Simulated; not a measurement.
# CuH2, CuH4, CuH6 and more: relaxing the atoms and harmonic vibrations, part 2 of 3

The task, for CuH2, CuH4, CuH6 and more: 11 runs in a chain (relaxing the atoms and harmonic vibrations).

DFT wB97X-V, Gaussian basis def2-TZVPP, and further levels as typed in the inputs. Earlier steps stand in the parts before.

### 11 Relaxing the atoms: PBE, Gaussian basis def2-TZVPP

It takes the final geometry of step 8.

input.yaml reads:

```yaml
relax:
  f_tol: 0.001
  max_steps: 200
crystal:
  periodic: [false, false, false]
  atoms:
    - { symbol: Cu, position_ang: [1.806e-05, 3.687e-05, 0.00049354] }
    - { symbol: H, position_ang: [1.72484347, -0.39218773, -0.01754196] }
    - { symbol: H, position_ang: [1.72488882, 0.39129896, -0.03983507] }
    - { symbol: H, position_ang: [-0.52358867, 1.68944478, -0.03855545] }
    - { symbol: H, position_ang: [-1.2020894, 1.29768125, -0.0158598] }
    - { symbol: H, position_ang: [-1.20144215, -1.29718213, 0.05584308] }
    - { symbol: H, position_ang: [-0.52263013, -1.68909201, 0.05545565] }
total_charge: 1
basis:
  gaussian: { orbitals: def2-TZVPP }
hamiltonian:
  xc: pbe
```

Started as:

```
dft run input.yaml --threads 4 --pin off --max-ram 12288MiB --backend cpu --events-out ev --progress --plain --runs-dir out
```

The log of the run, shortened:

```text
Warning: RAYON_NUM_THREADS=4 ignored (pool sized by the plan → 4); use --threads N
[...]
Functional definition: PBE
[...]
859 factors; their error is unknown
[...]
mean field -44723.01644487 eV, -1643.5405399996 hartree, gradient 2.9e-5 eV, S^2 0.000000; 0 other end points of the search recorded, 0 dependent functions left out
[...]
reference -44723.01647837 eV, -1643.5405412307 hartree; 17, 17 occupied and 131, 131 virtual orbitals, 859 factors
[...]
Atom 2 at     1.675494     0.402599    -0.039088 Å, force     0.000634    -0.000124     0.000033 eV/Å
Atom 3 at    -0.489115     1.652329    -0.037850 Å, force    -0.000439     0.000500     0.000034 eV/Å
Atom 4 at    -1.187183     1.249481    -0.014910 Å, force    -0.000208     0.000643    -0.000058 eV/Å
Atom 5 at    -1.186574    -1.248951     0.054394 Å, force    -0.000213    -0.000610     0.000037 eV/Å
Atom 6 at    -0.488303    -1.652096     0.053994 Å, force    -0.000431    -0.000503     0.000037 eV/Å
Dipole moment:    -0.000007    -0.000007    -0.000003 e Å
```

Run time: 3.7 s. Hardware: 4 threads of Arm Neoverse V2, shared host; peak memory 0.24 GiB.

The steps of the relaxation:

```csv
step,E - E(step 1) (eV),largest force component (eV/Å)
1,0.0000,0.4442
2,-0.0221,0.1224
3,-0.0299,0.0715
4,-0.0308,0.0007
```

Step 1 is the start.

Before: Bond lengths: Cu1–H2 1.769 Å, Cu1–H3 1.769 Å, Cu1–H4 1.769 Å, Cu1–H5 1.769 Å, Cu1–H6 1.769 Å, Cu1–H7 1.769 Å. Angles (14 of 15 angles, heavy atoms first): H2–Cu1–H3 25.6°, H2–Cu1–H4 120.0°, H2–Cu1–H5 145.6°, H2–Cu1–H6 120.0°, H2–Cu1–H7 94.4°, H3–Cu1–H4 94.4°, H3–Cu1–H5 120.0°, H3–Cu1–H6 145.6°, H3–Cu1–H7 120.0°, H4–Cu1–H5 25.6°, H4–Cu1–H6 120.0°, H4–Cu1–H7 145.6°, H5–Cu1–H6 94.4°, H5–Cu1–H7 120.0°.

After: Bond lengths: Cu1–H2 1.724 Å, Cu1–H3 1.724 Å, Cu1–H4 1.724 Å, Cu1–H5 1.724 Å, Cu1–H6 1.724 Å, Cu1–H7 1.724 Å. Angles (14 of 15 angles, heavy atoms first): H2–Cu1–H3 27.1°, H2–Cu1–H4 120.0°, H2–Cu1–H5 147.1°, H2–Cu1–H6 120.0°, H2–Cu1–H7 92.9°, H3–Cu1–H4 92.9°, H3–Cu1–H5 120.0°, H3–Cu1–H6 147.1°, H3–Cu1–H7 120.0°, H4–Cu1–H5 27.1°, H4–Cu1–H6 120.0°, H4–Cu1–H7 147.1°, H5–Cu1–H6 92.9°, H5–Cu1–H7 120.0°.

### 12 Relaxing the atoms: CuH8, wB97X-V, Gaussian basis def2-TZVPP

input.yaml reads:

```yaml
relax:
  f_tol: 0.001
  max_steps: 200
crystal:
  periodic: [false, false, false]
  atoms:
    - { symbol: Cu, position_ang: [0.0, 0.0, 0.0] }
    - { symbol: H, position_ang: [1.202437, 0.69437, 1.134282] }
    - { symbol: H, position_ang: [0.818289, 1.326356, 0.886444] }
    - { symbol: H, position_ang: [0.924186, -1.318932, -0.787971] }
    - { symbol: H, position_ang: [1.09654, -0.701793, -1.232755] }
    - { symbol: H, position_ang: [-0.694499, 1.133333, -1.203257] }
    - { symbol: H, position_ang: [-1.326227, 0.887393, -0.817469] }
    - { symbol: H, position_ang: [-1.305913, -0.759935, 0.965241] }
    - { symbol: H, position_ang: [-0.714813, -1.260791, 1.055485] }
total_charge: 1
basis:
  gaussian: { orbitals: def2-TZVPP }
hamiltonian:
  xc: { name: wB97X-V }
```

Started as:

```
dft run input.yaml --threads 4 --pin off --max-ram 12288MiB --backend cpu --events-out ev --progress --plain --runs-dir out
```

The log of the run:

```text
Warning: RAYON_NUM_THREADS=4 ignored (pool sized by the plan → 4); use --threads N
The last accepted step is kept in <dir> (removed where the run ends without a failure and the disk answers)
Engine: dft, aarch64-unknown-linux-gnu
[... 1 set-up line as earlier in the session ...]
  parameter omega = 0.3/bohr
  parameter cx = 0.167
  parameter cx1 = 0.603
  parameter cx2 = 1.194
  parameter css0 = 0.556
  parameter css1 = -0.257
  parameter cos0 = 1.219
  parameter cos1 = -1.850
  parameter b = 6.0
  parameter c = 0.01
  exchange = spin_sum(e_x_unif_sr(omega)*poly(b97_u_x, 1 - cx, cx1, cx2)) + cx*exact_x_sr(omega) + exact_x_lr(omega)
  correlation = spin_sum(e_c_pw_same_spin*poly(b97_u_same, css0, css1))
      + integral(e_c_pw_opposite_spin*poly(b97_u_opposite, cos0, cos1)) + vv10(b, c)
1032 factors; their error is unknown
237 factors; integrals over basis functions are off by at most 6.8e-6 eV
mean field evaluation 1: about -44738.0875 eV, gradient 1.5e2 eV
mean field evaluation 2: about -44142.8545 eV, gradient 6.8e2 eV
mean field evaluation 4: about -44757.7031 eV, gradient 1.4e1 eV
mean field evaluation 8: about -44757.8683 eV, gradient 2.3e-1 eV
mean field evaluation 16: about -44757.8811 eV, gradient 1.0e-4 eV
mean field -44757.88105451 eV, -1644.8217907718 hartree, gradient 2.9e-5 eV, S^2 0.000000; 0 other end points of the search recorded, 0 dependent functions left out
the calculation of the forces begins
reference -44757.88105279 eV, -1644.8217907085 hartree; 18, 18 occupied and 158, 158 virtual orbitals, 1032 factors
relax step   1: F+E_penalty+E_count = -44757.88105451 eV  Δ(F+E_penalty+E_count) = +0.000e0 eV  max|allowed force component| = 1.753e-1 eV/Å  Δτ_max = 0.0000 Å  (29 SCF iters, accepted)
these checks for a lower state are left out or cut short: starts, cluster_reference, orbital_swaps, neighbouring_geometries, increment
1032 factors; their error is unknown
237 factors; integrals over basis functions are off by at most 7.5e-6 eV
mean field -44757.89605375 eV, -1644.8223419837 hartree, gradient 2.0e-5 eV, S^2 0.000000; 0 other end points of the search recorded, 0 dependent functions left out
the calculation of the forces begins
reference -44757.89605202 eV, -1644.8223419202 hartree; 18, 18 occupied and 158, 158 virtual orbitals, 1032 factors
relax step   2: F+E_penalty+E_count = -44757.89605375 eV  Δ(F+E_penalty+E_count) = -1.500e-2 eV  max|allowed force component| = 1.179e-1 eV/Å  Δτ_max = 0.0263 Å  (31 SCF iters, accepted)
these checks for a lower state are left out or cut short: starts, cluster_reference, orbital_swaps, neighbouring_geometries, increment
1032 factors; their error is unknown
237 factors; integrals over basis functions are off by at most 8.9e-6 eV
mean field evaluation 32: about -44757.9063 eV, gradient 1.9e-5 eV
mean field -44757.90634758 eV, -1644.8227202749 hartree, gradient 1.9e-5 eV, S^2 0.000000; 0 other end points of the search recorded, 0 dependent functions left out
the calculation of the forces begins
reference -44757.90634584 eV, -1644.8227202109 hartree; 18, 18 occupied and 158, 158 virtual orbitals, 1032 factors
relax step   3: F+E_penalty+E_count = -44757.90634758 eV  Δ(F+E_penalty+E_count) = -1.029e-2 eV  max|allowed force component| = 3.878e-2 eV/Å  Δτ_max = 0.0399 Å  (33 SCF iters, accepted)
these checks for a lower state are left out or cut short: starts, cluster_reference, orbital_swaps, neighbouring_geometries, increment
1032 factors; their error is unknown
237 factors; integrals over basis functions are off by at most 9.3e-6 eV
mean field -44757.90675418 eV, -1644.8227352175 hartree, gradient 1.9e-5 eV, S^2 0.000000; 0 other end points of the search recorded, 0 dependent functions left out
the calculation of the forces begins
reference -44757.90675244 eV, -1644.8227351535 hartree; 18, 18 occupied and 158, 158 virtual orbitals, 1032 factors
relax step   4: F+E_penalty+E_count = -44757.90675418 eV  Δ(F+E_penalty+E_count) = -4.066e-4 eV  max|allowed force component| = 1.855e-2 eV/Å  Δτ_max = 0.0184 Å  (32 SCF iters, accepted)
these checks for a lower state are left out or cut short: starts, cluster_reference, orbital_swaps, neighbouring_geometries, increment
1032 factors; their error is unknown
237 factors; integrals over basis functions are off by at most 9.6e-6 eV
mean field -44757.90734689 eV, -1644.8227569989 hartree, gradient 1.9e-5 eV, S^2 0.000000; 0 other end points of the search recorded, 0 dependent functions left out
the calculation of the forces begins
reference -44757.90734515 eV, -1644.8227569349 hartree; 18, 18 occupied and 158, 158 virtual orbitals, 1032 factors
relax step   5: F+E_penalty+E_count = -44757.90734689 eV  Δ(F+E_penalty+E_count) = -5.927e-4 eV  max|allowed force component| = 4.224e-3 eV/Å  Δτ_max = 0.0307 Å  (31 SCF iters, accepted)
these checks for a lower state are left out or cut short: starts, cluster_reference, orbital_swaps, neighbouring_geometries, increment
1032 factors; their error is unknown
237 factors; integrals over basis functions are off by at most 1.0e-5 eV
mean field -44757.90717555 eV, -1644.8227507024 hartree, gradient 1.9e-5 eV, S^2 0.000000; 0 other end points of the search recorded, 0 dependent functions left out
the calculation of the forces begins
reference -44757.90717381 eV, -1644.8227506384 hartree; 18, 18 occupied and 158, 158 virtual orbitals, 1032 factors
relax step   6: F+E_penalty+E_count = -44757.90717555 eV  Δ(F+E_penalty+E_count) = +1.713e-4 eV  max|allowed force component| = 1.073e-1 eV/Å  Δτ_max = 0.0405 Å  (32 SCF iters, rejected (line search))
these checks for a lower state are left out or cut short: starts, cluster_reference, orbital_swaps, neighbouring_geometries, increment
1032 factors; their error is unknown
237 factors; integrals over basis functions are off by at most 9.8e-6 eV
mean field -44757.90752244 eV, -1644.8227634504 hartree, gradient 1.8e-5 eV, S^2 0.000000; 0 other end points of the search recorded, 0 dependent functions left out
the calculation of the forces begins
reference -44757.90752070 eV, -1644.8227633864 hartree; 18, 18 occupied and 158, 158 virtual orbitals, 1032 factors
relax step   7: F+E_penalty+E_count = -44757.90752244 eV  Δ(F+E_penalty+E_count) = -1.756e-4 eV  max|allowed force component| = 3.626e-3 eV/Å  Δτ_max = 0.0202 Å  (31 SCF iters, accepted)
these checks for a lower state are left out or cut short: starts, cluster_reference, orbital_swaps, neighbouring_geometries, increment
1032 factors; their error is unknown
237 factors; integrals over basis functions are off by at most 1.0e-5 eV
mean field evaluation 64: about -44757.9052 eV, gradient 5.4e-5 eV
mean field -44757.90524342 eV, -1644.8226796980 hartree, gradient 2.0e-5 eV, S^2 0.000000; 0 other end points of the search recorded, 0 dependent functions left out
the calculation of the forces begins
reference -44757.90524168 eV, -1644.8226796340 hartree; 18, 18 occupied and 158, 158 virtual orbitals, 1032 factors
relax step   8: F+E_penalty+E_count = -44757.90524342 eV  Δ(F+E_penalty+E_count) = +2.279e-3 eV  max|allowed force component| = 2.699e-1 eV/Å  Δτ_max = 0.0675 Å  (32 SCF iters, rejected (line search))
these checks for a lower state are left out or cut short: starts, cluster_reference, orbital_swaps, neighbouring_geometries, increment
1032 factors; their error is unknown
237 factors; integrals over basis functions are off by at most 9.9e-6 eV
mean field -44757.90769995 eV, -1644.8227699738 hartree, gradient 1.9e-5 eV, S^2 0.000000; 0 other end points of the search recorded, 0 dependent functions left out
the calculation of the forces begins
reference -44757.90769821 eV, -1644.8227699098 hartree; 18, 18 occupied and 158, 158 virtual orbitals, 1032 factors
relax step   9: F+E_penalty+E_count = -44757.90769995 eV  Δ(F+E_penalty+E_count) = -1.775e-4 eV  max|allowed force component| = 2.844e-3 eV/Å  Δτ_max = 0.0255 Å  (31 SCF iters, accepted)
these checks for a lower state are left out or cut short: starts, cluster_reference, orbital_swaps, neighbouring_geometries, increment
1032 factors; their error is unknown
237 factors; integrals over basis functions are off by at most 1.0e-5 eV
mean field -44757.90721732 eV, -1644.8227522375 hartree, gradient 1.9e-5 eV, S^2 0.000000; 0 other end points of the search recorded, 0 dependent functions left out
the calculation of the forces begins
reference -44757.90721558 eV, -1644.8227521735 hartree; 18, 18 occupied and 158, 158 virtual orbitals, 1032 factors
relax step  10: F+E_penalty+E_count = -44757.90721732 eV  Δ(F+E_penalty+E_count) = +4.826e-4 eV  max|allowed force component| = 1.510e-1 eV/Å  Δτ_max = 0.0488 Å  (31 SCF iters, rejected (line search))
these checks for a lower state are left out or cut short: starts, cluster_reference, orbital_swaps, neighbouring_geometries, increment
1032 factors; their error is unknown
237 factors; integrals over basis functions are off by at most 1.0e-5 eV
mean field -44757.90782314 eV, -1644.8227745007 hartree, gradient 1.9e-5 eV, S^2 0.000000; 0 other end points of the search recorded, 0 dependent functions left out
the calculation of the forces begins
reference -44757.90782139 eV, -1644.8227744367 hartree; 18, 18 occupied and 158, 158 virtual orbitals, 1032 factors
relax step  11: F+E_penalty+E_count = -44757.90782314 eV  Δ(F+E_penalty+E_count) = -1.232e-4 eV  max|allowed force component| = 2.595e-3 eV/Å  Δτ_max = 0.0199 Å  (31 SCF iters, accepted)
these checks for a lower state are left out or cut short: starts, cluster_reference, orbital_swaps, neighbouring_geometries, increment
1032 factors; their error is unknown
237 factors; integrals over basis functions are off by at most 1.0e-5 eV
mean field -44757.90787334 eV, -1644.8227763456 hartree, gradient 1.9e-5 eV, S^2 0.000000; 0 other end points of the search recorded, 0 dependent functions left out
the calculation of the forces begins
reference -44757.90787160 eV, -1644.8227762815 hartree; 18, 18 occupied and 158, 158 virtual orbitals, 1032 factors
relax step  12: F+E_penalty+E_count = -44757.90787334 eV  Δ(F+E_penalty+E_count) = -5.020e-5 eV  max|allowed force component| = 4.376e-2 eV/Å  Δτ_max = 0.0244 Å  (32 SCF iters, accepted)
these checks for a lower state are left out or cut short: starts, cluster_reference, orbital_swaps, neighbouring_geometries, increment
1032 factors; their error is unknown
237 factors; integrals over basis functions are off by at most 1.0e-5 eV
mean field evaluation 96: about -44757.8871 eV, gradient 2.5e-1 eV
mean field -44757.90792332 eV, -1644.8227781825 hartree, gradient 5.2e-6 eV, S^2 0.000000; 0 other end points of the search recorded, 0 dependent functions left out
the calculation of the forces begins
reference -44757.90792158 eV, -1644.8227781185 hartree; 18, 18 occupied and 158, 158 virtual orbitals, 1032 factors
relax step  13: F+E_penalty+E_count = -44757.90792332 eV  Δ(F+E_penalty+E_count) = -4.999e-5 eV  max|allowed force component| = 1.862e-2 eV/Å  Δτ_max = 0.0018 Å  (25 SCF iters, accepted)
these checks for a lower state are left out or cut short: starts, cluster_reference, orbital_swaps, neighbouring_geometries, increment
1032 factors; their error is unknown
237 factors; integrals over basis functions are off by at most 1.0e-5 eV
mean field -44757.90797320 eV, -1644.8227800156 hartree, gradient 1.9e-5 eV, S^2 0.000000; 0 other end points of the search recorded, 0 dependent functions left out
the calculation of the forces begins
reference -44757.90797146 eV, -1644.8227799516 hartree; 18, 18 occupied and 158, 158 virtual orbitals, 1032 factors
relax step  14: F+E_penalty+E_count = -44757.90797320 eV  Δ(F+E_penalty+E_count) = -4.988e-5 eV  max|allowed force component| = 3.745e-3 eV/Å  Δτ_max = 0.0117 Å  (32 SCF iters, accepted)
these checks for a lower state are left out or cut short: starts, cluster_reference, orbital_swaps, neighbouring_geometries, increment
1032 factors; their error is unknown
237 factors; integrals over basis functions are off by at most 1.0e-5 eV
mean field -44757.90800550 eV, -1644.8227812023 hartree, gradient 1.9e-5 eV, S^2 0.000000; 0 other end points of the search recorded, 0 dependent functions left out
the calculation of the forces begins
reference -44757.90800375 eV, -1644.8227811383 hartree; 18, 18 occupied and 158, 158 virtual orbitals, 1032 factors
relax step  15: F+E_penalty+E_count = -44757.90800550 eV  Δ(F+E_penalty+E_count) = -3.229e-5 eV  max|allowed force component| = 1.759e-2 eV/Å  Δτ_max = 0.0209 Å  (31 SCF iters, accepted)
these checks for a lower state are left out or cut short: starts, cluster_reference, orbital_swaps, neighbouring_geometries, increment
1032 factors; their error is unknown
237 factors; integrals over basis functions are off by at most 1.0e-5 eV
mean field -44757.90801886 eV, -1644.8227816934 hartree, gradient 2.3e-5 eV, S^2 0.000000; 0 other end points of the search recorded, 0 dependent functions left out
the calculation of the forces begins
reference -44757.90801712 eV, -1644.8227816294 hartree; 18, 18 occupied and 158, 158 virtual orbitals, 1032 factors
relax step  16: F+E_penalty+E_count = -44757.90801886 eV  Δ(F+E_penalty+E_count) = -1.336e-5 eV  max|allowed force component| = 9.082e-3 eV/Å  Δτ_max = 0.0061 Å  (25 SCF iters, accepted)
these checks for a lower state are left out or cut short: starts, cluster_reference, orbital_swaps, neighbouring_geometries, increment
1032 factors; their error is unknown
237 factors; integrals over basis functions are off by at most 1.0e-5 eV
mean field -44757.90802531 eV, -1644.8227819304 hartree, gradient 4.3e-6 eV, S^2 0.000000; 0 other end points of the search recorded, 0 dependent functions left out
the calculation of the forces begins
reference -44757.90802357 eV, -1644.8227818664 hartree; 18, 18 occupied and 158, 158 virtual orbitals, 1032 factors
relax step  17: F+E_penalty+E_count = -44757.90802531 eV  Δ(F+E_penalty+E_count) = -6.449e-6 eV  max|allowed force component| = 9.815e-4 eV/Å  Δτ_max = 0.0022 Å  (24 SCF iters, accepted)
these checks for a lower state are left out or cut short: starts, cluster_reference, orbital_swaps, neighbouring_geometries, increment
1032 factors; their error is unknown
237 factors; integrals over basis functions are off by at most 1.0e-5 eV
mean field evaluation 128: about -44757.8875 eV, gradient 2.5e-1 eV
mean field -44757.90802681 eV, -1644.8227819854 hartree, gradient 7.8e-6 eV, S^2 0.000000; 0 other end points of the search recorded, 0 dependent functions left out
the calculation of the forces begins
reference -44757.90802506 eV, -1644.8227819214 hartree; 18, 18 occupied and 158, 158 virtual orbitals, 1032 factors
relax step  18: F+E_penalty+E_count = -44757.90802681 eV  Δ(F+E_penalty+E_count) = -1.498e-6 eV  max|allowed force component| = 7.222e-4 eV/Å  Δτ_max = 0.0030 Å  (24 SCF iters, accepted)
these checks for a lower state are left out or cut short: starts, cluster_reference, orbital_swaps, neighbouring_geometries, increment
1032 factors; their error is unknown
237 factors; integrals over basis functions are off by at most 1.0e-5 eV
mean field -44757.90802731 eV, -1644.8227820040 hartree, gradient 5.2e-6 eV, S^2 0.000000; 0 other end points of the search recorded, 0 dependent functions left out
the calculation of the forces begins
reference -44757.90802557 eV, -1644.8227819400 hartree; 18, 18 occupied and 158, 158 virtual orbitals, 1032 factors
relax step  19: F+E_penalty+E_count = -44757.90802731 eV  Δ(F+E_penalty+E_count) = -5.048e-7 eV  max|allowed force component| = 5.120e-4 eV/Å  Δτ_max = 0.0021 Å  (24 SCF iters, accepted)
1032 factors; their error is unknown
237 factors; integrals over basis functions are off by at most 1.0e-5 eV
mean field -44757.90802731 eV, -1644.8227820040 hartree, gradient 6.4e-6 eV, S^2 0.000000; 1 other end points of the search recorded, 0 dependent functions left out
the calculation of the forces begins
reference -44757.90802557 eV, -1644.8227819400 hartree; 18, 18 occupied and 158, 158 virtual orbitals, 1032 factors
Total energy: -44757.90802557 eV, -1644.8227819400 hartree
Atom 0 at    -0.052161    -0.042108    -0.060146 Å, force     0.000143    -0.000342     0.000059 eV/Å
Atom 1 at     1.202579     0.702055     1.163025 Å, force    -0.000044     0.000011    -0.000116 eV/Å
Atom 2 at     0.827645     1.330208     0.927766 Å, force    -0.000047    -0.000060    -0.000054 eV/Å
Atom 3 at     1.058491    -1.303069    -0.761811 Å, force    -0.000063     0.000010     0.000121 eV/Å
Atom 4 at     1.092973    -0.737309    -1.292131 Å, force     0.000025     0.000178    -0.000007 eV/Å
Atom 5 at    -0.757687     1.057987    -1.315896 Å, force    -0.000449     0.000120     0.000472 eV/Å
Atom 6 at    -1.307602     1.058020    -0.766755 Å, force     0.000436     0.000009    -0.000512 eV/Å
Atom 7 at    -1.300191    -0.752880     1.065704 Å, force     0.000308    -0.000185     0.000083 eV/Å
Atom 8 at    -0.764045    -1.312903     1.040244 Å, force    -0.000311     0.000258    -0.000046 eV/Å
Dipole moment:     0.005411     0.005509     0.005940 e Å
```

It took 70 s on 4 threads of Arm Neoverse V2, shared host; peak memory 0.48 GiB.

Relaxation path:

| step | E - E(step 1) (eV) | largest force component (eV/Å) |
| --- | --- | --- |
| 1 | 0.0000 | 0.1753 |
| 2 | -0.0150 | 0.1179 |
| 3 | -0.0253 | 0.0388 |
| 4 | -0.0257 | 0.0186 |
| 5 | -0.0263 | 0.0042 |
| 6 | -0.0261 | 0.1073 |
| 7 | -0.0265 | 0.0036 |
| 8 | -0.0242 | 0.2699 |
| 9 | -0.0266 | 0.0028 |
| 10 | -0.0262 | 0.1510 |
| 11 | -0.0268 | 0.0026 |
| 12 | -0.0268 | 0.0438 |
| 13 | -0.0269 | 0.0186 |
| 14 | -0.0269 | 0.0037 |
| 15 | -0.0269 | 0.0176 |
| 16 | -0.0270 | 0.0091 |
| 17 | -0.0270 | 0.0010 |
| 18 | -0.0270 | 0.0007 |
| 19 | -0.0270 | 0.0005 |

Step 1 is the start. Steps 6, 8, 10 were tried and not accepted.

Before: Bond lengths: Cu1–H2 1.793 Å, Cu1–H3 1.793 Å, Cu1–H4 1.793 Å, Cu1–H5 1.793 Å, Cu1–H6 1.793 Å, Cu1–H7 1.793 Å, Cu1–H8 1.793 Å, Cu1–H9 1.793 Å. Angles (14 of 28 angles, heavy atoms first): H2–Cu1–H3 25.1°, H2–Cu1–H4 102.5°, H2–Cu1–H5 100.2°, H2–Cu1–H6 116.1°, H2–Cu1–H7 126.4°, H2–Cu1–H8 108.2°, H2–Cu1–H9 99.6°, H3–Cu1–H4 121.8°, H3–Cu1–H5 110.5°, H3–Cu1–H6 92.3°, H3–Cu1–H7 101.4°, H3–Cu1–H8 112.3°, H3–Cu1–H9 114.3°, H4–Cu1–H5 25.1°.

After: Bond lengths: Cu1–H2 1.904 Å, Cu1–H3 1.906 Å, Cu1–H4 1.821 Å, Cu1–H5 1.820 Å, Cu1–H6 1.812 Å, Cu1–H7 1.813 Å, Cu1–H8 1.825 Å, Cu1–H9 1.826 Å. Angles (14 of 28 angles, heavy atoms first): H2–Cu1–H3 23.3°, H2–Cu1–H4 96.7°, H2–Cu1–H5 99.8°, H2–Cu1–H6 117.7°, H2–Cu1–H7 118.0°, H2–Cu1–H8 101.9°, H2–Cu1–H9 98.2°, H3–Cu1–H4 114.6°, H3–Cu1–H5 109.6°, H3–Cu1–H6 95.8°, H3–Cu1–H7 94.9°, H3–Cu1–H8 106.0°, H3–Cu1–H9 111.6°, H4–Cu1–H5 24.6°.

(Part 2 of 3 ends here.)
